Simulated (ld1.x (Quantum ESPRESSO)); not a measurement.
**Samarium: generating and testing an ultrasoft potential**

Task: generate the file, and judge it by its errors in other configurations, its logarithmic derivatives, its ghosts and its cutoff.

Method: ld1.x (Quantum ESPRESSO) 7.5, PBE, scalar-relativistic.

## 1. Starting point

Typed settings, in words:

- element: samarium (Sm, Z = 62)
- type: ultrasoft
- frozen core: [Kr] 4d10
- valence charge: 16
- reference configuration: 4f6 5s2 5p6 5d0 6s2 6p0
- partial waves: 5s (bound): rcut 1.80, rcutus 2.20 bohr; 6s (bound): rcut 1.80, rcutus 2.20 bohr; 5p (bound): rcut 2.20, rcutus 2.50 bohr; 6p (bound, empty): rcut 2.20, rcutus 2.50 bohr; 5d (bound, empty): rcut 3.55, rcutus 4.10 bohr; 5d channel at 1.95 Ry: rcut 3.55, rcutus 4.10 bohr; 4f (bound): rcut 1.10, rcutus 1.35 bohr; 4f channel at 0.3 Ry: rcut 1.10, rcutus 1.35 bohr
- local potential: all-electron potential smoothed inside 2.25 bohr (lloc = -2)
- core correction: Bessel-smoothed model core inside 0.80 bohr
- augmentation charge: PSQ, radius 1.05 bohr

An earlier all-electron run gives the scale for the radii.

All-electron outer shells of the reference configuration (PBE, scalar-relativistic, ld1.x):

```
shell  level (eV)  outermost node (bohr)  outermost maximum (bohr)
   4p     -247.47                   0.30                      0.56
   4d     -128.80                   0.28                      0.59
   5s      -43.27                   0.69                      1.27
   5p      -23.23                   0.73                      1.43
   6s       -3.58                   1.70                      3.66
   4f       -2.47                      –                      0.61
   5d       -1.68                   0.84                      2.17
   6p       -1.21                   2.06                      4.94
```

## 2. Generating the potential

Contents of Sm.in:

```
 &input
   title='Sm', zed=62., rel=1, dft='PBE', iswitch=3,
   config='[Xe] 4f6 5d0 6s2 6p0',
   nld=4, rlderiv=4.45, eminld=-5.0, emaxld=5.0, deld=0.02
 /
 &inputp
   pseudotype=3, tm=.true., lloc=-2, rcloc=2.25,
   nlcc=.true., new_core_ps=.true., rcore=0.80,
   which_augfun='PSQ', rmatch_augfun=1.05,
   file_pseudopw='Sm.UPF', file_wfcaegen='ae.wfc', file_wfcncgen='nc.wfc', file_beta='beta', file_chi='chi', file_wfcusgen='us.wfc'
 /
8
5S  1  0   2.00   0.00  1.80  2.20  0.0
6S  2  0   2.00   0.00  1.80  2.20  0.0
5P  2  1   6.00   0.00  2.20  2.50  0.0
6P  3  1   0.00   0.00  2.20  2.50  0.0
5D  3  2   0.00   0.00  3.55  4.10  0.0
5D  3  2   0.00   1.95  3.55  4.10  0.0
4F  4  3   6.00   0.00  1.10  1.35  0.0
4F  4  3   0.00   0.30  1.10  1.35  0.0
 &test
   configts(1)='4f6 5s2 5p6 5d0 6s2 6p0'
 /
```

Command:

```console
$ ld1.x < Sm.in > Sm.out
```

The output, Sm.out (without the banner and most projector matrices):

```text
     Program LD1 v.7.5
     --------------------------- All-electron run ----------------------------

     Sm
     scalar relativistic calculation

     atomic number is 62.00
     dft =PBE   lsd =0 sic =0 latt =0  beta=0.20 tr2=1.0E-14
     Exchange-correlation= PBE
                           (   1   4   3   4   0   0   0)
     mesh =1259 r(mesh) =  99.27220 a.u. xmin = -7.00 dx = 0.01250
     1 Ry =  13.60569312 eV, c = 137.03599908

     n l     nl                  e(Ry)          e(Ha)          e(eV)
     1 0     1S 1( 2.00)     -3430.9348     -1715.4674    -46680.2466
     2 0     2S 1( 2.00)      -560.6449      -280.3224     -7627.9623
     2 1     2P 1( 6.00)      -500.0836      -250.0418     -6803.9843
     3 0     3S 1( 2.00)      -122.8350       -61.4175     -1671.2552
     3 1     3P 1( 6.00)      -103.9062       -51.9531     -1413.7157
     4 0     4S 1( 2.00)       -24.4078       -12.2039      -332.0844
     4 1     4P 1( 6.00)       -18.1886        -9.0943      -247.4685
     3 2     3D 1(10.00)       -78.2939       -39.1469     -1065.2424
     5 0     5S 1( 2.00)        -3.1802        -1.5901       -43.2685
     5 1     5P 1( 6.00)        -1.7074        -0.8537       -23.2302
     4 2     4D 1(10.00)        -9.4665        -4.7333      -128.7985
     4 3     4F 1( 6.00)        -0.1815        -0.0908        -2.4700
     5 2     5D 1( 0.00)        -0.1236        -0.0618        -1.6818
     6 0     6S 1( 2.00)        -0.2633        -0.1316        -3.5822
     6 1     6P 1( 0.00)        -0.0888        -0.0444        -1.2080

     final scf error:  7.8E-15 reached in  28 iterations

     Etot =  -20854.432852 Ry,  -10427.216426 Ha, -283739.013644 eV

     Ekin =   22293.799343 Ry,   11146.899671 Ha,  303322.592400 eV
     Encl =  -50769.955657 Ry,  -25384.977828 Ha, -690760.436536 eV
     Eh   =    8092.225354 Ry,    4046.112677 Ha,  110100.334842 eV
     Exc  =    -470.501892 Ry,    -235.250946 Ha,   -6401.504350 eV

     normalization and overlap integrals

     s(1S/1S) =  1.000000  <r> =   0.0227  <r2> =    0.0007  r(max) =   0.0144
     s(2S/2S) =  1.000000  <r> =   0.0970  <r2> =    0.0111  r(max) =   0.0819
     s(2P/2P) =  1.000000  <r> =   0.0855  <r2> =    0.0089  r(max) =   0.0662
     s(3S/3S) =  1.000000  <r> =   0.2549  <r2> =    0.0742  r(max) =   0.2341
     s(3P/3P) =  1.000000  <r> =   0.2533  <r2> =    0.0743  r(max) =   0.2283
     s(4S/4S) =  1.000000  <r> =   0.5791  <r2> =    0.3785  r(max) =   0.5408
     s(4P/4P) =  1.000000  <r> =   0.6132  <r2> =    0.4276  r(max) =   0.5615
     s(3D/3D) =  1.000000  <r> =   0.2310  <r2> =    0.0627  r(max) =   0.1869
     s(5S/5S) =  1.000000  <r> =   1.4099  <r2> =    2.2375  r(max) =   1.2654
     s(5P/5P) =  1.000000  <r> =   1.6611  <r2> =    3.1415  r(max) =   1.4339
     s(4D/4D) =  1.000000  <r> =   0.6707  <r2> =    0.5221  r(max) =   0.5903
     s(4F/4F) =  1.000000  <r> =   1.0194  <r2> =    1.4728  r(max) =   0.6129
     s(5D/5D) =  1.000000  <r> =   3.3473  <r2> =   14.1568  r(max) =   2.1660
     s(6S/6S) =  1.000000  <r> =   4.3206  <r2> =   21.2266  r(max) =   3.6615
     s(6P/6P) =  1.000000  <r> =   6.0658  <r2> =   42.3694  r(max) =   4.9425

     ------------------------ End of All-electron run ------------------------

     --------------------- Generating US pseudopotential ---------------------

      Generating local potential from pseudized AE potential:
      Matching radius rcloc =   2.2500
      Enforcing V''(0)=0 (lloc=-2)

      Local pseudo, rcloc= 2.277 Estimated cut-off energy=     6.24 Ry

      Computing core charge for nlcc:

       r > 0.81 : true rho core
      Core charge pseudized with two Bessel functions
      Integrated core pseudo-charge :  27.11
      Wfc-us  5S rcutus= 2.221  Estimated cut-off energy=    11.13 Ry
      Wfc-us  6S rcutus= 2.221  Estimated cut-off energy=    22.26 Ry
      Wfc-us  5P rcutus= 2.516  Estimated cut-off energy=    13.37 Ry
      Wfc-us  6P rcutus= 2.516  Estimated cut-off energy=    24.34 Ry
      Wfc-us  5D rcutus= 4.149  Estimated cut-off energy=     6.70 Ry
      Wfc-us  5D rcutus= 4.149  Estimated cut-off energy=     8.20 Ry
      Wfc-us  4F rcutus= 1.347  Estimated cut-off energy=    86.97 Ry
      Wfc-us  4F rcutus= 1.347  Estimated cut-off energy=    91.66 Ry

     Q pseudized with Bessel functions
     Expected ecutrho=     505.4952 due to l1=  3   l2=  3

     ------------------- End of pseudopotential generation -------------------

     [... the all-electron block is printed once more ...]


     Computing logarithmic derivative in   4.44436
     Computing logarithmic derivative in   4.44436
     Computing the partial wave expansion
     R is outside the sphere for l=    0 j= 0.00
     R is outside the sphere for l=    0 j= 0.00
     R is outside the sphere for l=    1 j= 0.00
     R is outside the sphere for l=    1 j= 0.00
     R is outside the sphere for l=    2 j= 0.00
     R is outside the sphere for l=    2 j= 0.00
     R is outside the sphere for l=    3 j= 0.00
     R is outside the sphere for l=    3 j= 0.00

     ---------------------- Testing the pseudopotential ----------------------

     Sm
     scalar relativistic calculation

     atomic number is 62.00   valence charge is 16.00
     dft =PBE   lsd =0 sic =0 latt =0  beta=0.20 tr2=1.0E-14
     mesh =1259 r(mesh) =  99.27220 xmin = -7.00 dx = 0.01250

     n l     nl             e AE (Ry)        e PS (Ry)    De AE-PS (Ry)
     4 3     4F   1( 6.00)       -0.18154       -0.18151       -0.00004
     1 0     5S   1( 2.00)       -3.18018       -3.18015       -0.00003
     2 1     5P   1( 6.00)       -1.70739       -1.70736       -0.00003
     3 2     5D   1( 0.00)       -0.12361       -0.12360       -0.00001
     2 0     6S   1( 2.00)       -0.26329       -0.26328       -0.00001
     3 1     6P   1( 0.00)       -0.08879       -0.08878       -0.00000

     eps = 8.9E-15  iter =  7

     Etot =  -20854.432852 Ry,  -10427.216426 Ha, -283739.013644 eV
     Etotps =  -264.417511 Ry,    -132.208756 Ha,   -3597.583514 eV

     Ekin =      59.122440 Ry,      29.561220 Ha,     804.401769 eV
     Encl =    -319.624137 Ry,    -159.812068 Ha,   -4348.707918 eV
     Ehrt =     151.718938 Ry,      75.859469 Ha,    2064.241313 eV
     Ecxc =    -129.327091 Ry,     -64.663546 Ha,   -1759.584713 eV
     (Ecc =     -97.759472 Ry,     -48.879736 Ha,   -1330.085371 eV)
     Epseu=     -26.307661 Ry,     -13.153831 Ha,    -357.933966 eV

     ---------------------- End of pseudopotential test ----------------------
```

It took 2.2 s on 1 thread of Neoverse-V2, shared host. This counts the later configuration tests of the new file too.

Partial waves on a coarse radial grid (AE all-electron, PS pseudo):

```tsv
r (bohr)	6s AE	6s PS
0.205	-0.0992	-0.2030
0.410	0.1401	-0.3655
0.615	0.0546	-0.4586
0.820	-0.1411	-0.4717
1.025	-0.2398	-0.4134
1.230	-0.2289	-0.3054
1.435	-0.1480	-0.1737
1.640	-0.0351	-0.0396
1.845	0.0839	0.0846
2.050	0.1945	0.1948
2.255	0.2899	0.2899
2.460	0.3681	0.3681
2.665	0.4292	0.4292
2.870	0.4749	0.4749
3.075	0.5073	0.5073
3.280	0.5283	0.5283
3.485	0.5396	0.5396
3.690	0.5428	0.5428
3.895	0.5392	0.5392
4.100	0.5299	0.5299
4.305	0.5159	0.5159
4.510	0.4983	0.4983
4.715	0.4779	0.4779
4.920	0.4555	0.4555
5.125	0.4318	0.4318
5.330	0.4074	0.4074
```

(Continued in part 2 of 2.)
